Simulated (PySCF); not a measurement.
# C5H8OS (dihydro-2H-thiopyran-3(4H)-one) at 3 levels

Aim: a comparison of 3 runs (B2PLYP/6-31G*, wB97M-V/6-31G*, wB97X/6-31G*) of C5H8OS (dihydro-2H-thiopyran-3(4H)-one). Input form: a Python script.

The calculation is run with PySCF 2.14.0.

1 further run of the same task is left out (set aside as unsound or not needed).

### 1 The structure to begin with

C5H8OS: 15 atoms, total charge 0, spin state singlet. SMILES: `O=C1CCCSC1`. Geometry: relaxed at GFN2-xTB. This is one conformer, not always the lowest.

Bond lengths: O1–C2 1.203 Å, C2–C3 1.513 Å, C3–C4 1.534 Å, C4–C5 1.519 Å, C5–S6 1.820 Å, C2–C7 1.508 Å, S6–C7 1.827 Å, C3–H8 1.093 Å, C3–H9 1.091 Å, C4–H10 1.092 Å, C4–H11 1.093 Å, C5–H12 1.092 Å, C5–H13 1.089 Å, C7–H14 1.090 Å, C7–H15 1.088 Å. Some angles: O1–C2–C3 123.3°, O1–C2–C7 122.6°, C3–C2–C7 114.0°, C2–C3–C4 110.5°, C3–C4–C5 111.6°, C4–C5–S6 110.9°, C5–S6–C7 97.0°, C2–C7–S6 107.4°, C2–C3–H8 109.1°, C2–C3–H9 108.8°.

### 2 The energy at B2PLYP/6-31G(d) (spherical functions) (run 1)

start.xyz reads:

```xyz
15
C5H8OS
O     -1.475510     0.839100    -1.934020
C     -0.556250     0.631800    -1.186040
C      0.070220    -0.732790    -0.998080
C     -0.197820    -1.256060     0.418980
C      0.387970    -0.334570     1.474400
S     -0.403690     1.303750     1.419320
C      0.035460     1.705630    -0.307640
H      1.147850    -0.658030    -1.161650
H     -0.353790    -1.418880    -1.732440
H     -1.275650    -1.341220     0.572520
H      0.239530    -2.252340     0.524280
H      1.462260    -0.197710     1.337650
H      0.200700    -0.715290     2.477350
H      1.122570     1.749150    -0.380060
H     -0.403860     2.677470    -0.524570
```

input.py reads:

```python
# O=C1CCCSC1
from pyscf import gto, dft, mp

mol = gto.Mole()
mol.atom = 'start.xyz'
mol.basis = '6-31g*'
mol.max_memory = 1860
mol.verbose = 3
mol.spin = 0
mol.build()

myscf = dft.RKS(mol)
myscf.xc = '0.53*HF + 0.47*B88, 0.73*LYP'
myscf.conv_tol = 1e-10
myscf.grids.level = 5
myscf.kernel()
if not myscf.converged:
    myscf = myscf.newton().run(myscf.mo_coeff, myscf.mo_occ)

pt = mp.MP2(myscf, frozen=11).run()
e_tot = myscf.e_tot + 0.27 * pt.e_corr
print('PT2 part  %.8f' % (0.27 * pt.e_corr))
print('E = %.10f Eh' % e_tot)
```

Launch:

```console
$ OMP_NUM_THREADS=1 python input.py
```

The log of the run:

```text
converged SCF energy = -667.978719133971
E(RMP2) = -669.126228203111  E_corr = -1.14750906913991
E(SCS-RMP2) = -669.099485872125  E_corr = -1.12076673815398
PT2 part  -0.30982745
E = -668.2885465826 Eh
```

It took 53 s on 1 thread of Intel Xeon at 2.70GHz, shared host; peak memory 0.68 GiB.

### 3 A single-point energy at wB97M-V/6-31G(d) (spherical functions) (run 2)

run.py reads:

```python
# O=C1CCCSC1
from pyscf import gto, dft

system = gto.Mole()
system.atom = '''
O   -1.475510   0.839100  -1.934020
C   -0.556250   0.631800  -1.186040
C    0.070220  -0.732790  -0.998080
C   -0.197820  -1.256060   0.418980
C    0.387970  -0.334570   1.474400
S   -0.403690   1.303750   1.419320
C    0.035460   1.705630  -0.307640
H    1.147850  -0.658030  -1.161650
H   -0.353790  -1.418880  -1.732440
H   -1.275650  -1.341220   0.572520
H    0.239530  -2.252340   0.524280
H    1.462260  -0.197710   1.337650
H    0.200700  -0.715290   2.477350
H    1.122570   1.749150  -0.380060
H   -0.403860   2.677470  -0.524570
'''
system.verbose = 3
system.max_memory = 1860
system.charge = 0
system.basis = '6-31g*'
system.build()

myscf = dft.RKS(system, xc='wb97m-v')
myscf.nlcgrids.level = 1
myscf.grids.level = 5
myscf.conv_tol = 1e-10
myscf.kernel()
if not myscf.converged:
    myscf = myscf.newton().run(myscf.mo_coeff, myscf.mo_occ)

e_tot = myscf.e_tot
print(f'total energy: {e_tot:.8f} hartree')
```

Launch:

```console
$ OMP_NUM_THREADS=1 python run.py
```

The log of the run:

```text
converged SCF energy = -668.602887694683
total energy: -668.60288769 hartree
```

Run time: 6.1 min. Hardware: 1 thread of Intel Xeon at 2.70GHz, shared host; peak memory 0.79 GiB.

### 4 The energy at wB97X/6-31G(d) (spherical functions) (run 3)

run.py reads:

```python
from pyscf import gto, dft

molecule = gto.M(
    atom='''
O     -2.788310     1.585669    -3.654768
C     -1.051160     1.193929    -2.241291
C      0.132697    -1.384772    -1.886098
C     -0.373826    -2.373609     0.791757
C      0.733157    -0.632246     2.786212
S     -0.762864     2.463730     2.682126
C      0.067010     3.223174    -0.581355
H      2.169122    -1.243496    -2.195200
H     -0.668566    -2.681295    -3.273837
H     -2.410629    -2.534538     1.081906
H      0.452646    -4.256306     0.990746
H      2.763271    -0.373618     2.527792
H      0.379268    -1.351702     4.681513
H      2.121350     3.305414    -0.718209
H     -0.763185     5.059685    -0.991294
''',
    verbose=3,
    basis='6-31g*',
    max_memory=1860,
    spin=0,
    unit='bohr',
)

mf = dft.RKS(molecule)
mf.xc = 'wb97x'
mf.grids.level = 5
mf.conv_tol = 1e-10
mf.kernel()
if not mf.converged:
    mf = mf.newton().run(mf.mo_coeff, mf.mo_occ)

e_tot = mf.e_tot
print('E = %.10f Eh' % e_tot)
```

Launch:

```console
$ OMP_NUM_THREADS=1 python run.py
```

The log of the run:

```text
converged SCF energy = -668.670339282105
E = -668.6703392821 Eh
```

It took 1.8 min on 1 thread of Intel Xeon at 2.70GHz, shared host; peak memory 0.68 GiB.

### 5 The series

```csv
run,level,frozen core orbitals,nlc grid,energy (Eh),dipole moment (D),HOMO energy (eV),LUMO energy (eV),wall time
1,B2PLYP/6-31G* (spherical functions),11,–,-668.288547,3.53,-7.49,1.13,53 s
2,wB97M-V/6-31G* (spherical functions),–,1,-668.602888,3.34,-8.56,1.80,6.1 min
3,wB97X/6-31G* (spherical functions),–,–,-668.670339,3.41,-8.73,1.80,1.8 min
```

### 6 Summary of results

| quantity | value |
| --- | --- |
| run 3: total energy | -668.67034 Eh |
| run 3: dipole moment | 3.41 D |
| run 3: HOMO energy | -8.73 eV |
| run 3: LUMO energy | 1.80 eV |
| run 3: HOMO–LUMO gap | 10.53 eV |

What this shows: The dipole moment (its size) runs from 3.34 D (wB97M-V/6-31G*) to 3.53 D (B2PLYP/6-31G*). A double hybrid's value is that of its SCF part. The HOMO–LUMO gap runs from 8.62 eV (B2PLYP/6-31G*) to 10.53 eV (wB97X/6-31G*). Totals of different functionals can't be ranked against each other. All runs together took 8.7 min, the longest 6.1 min.
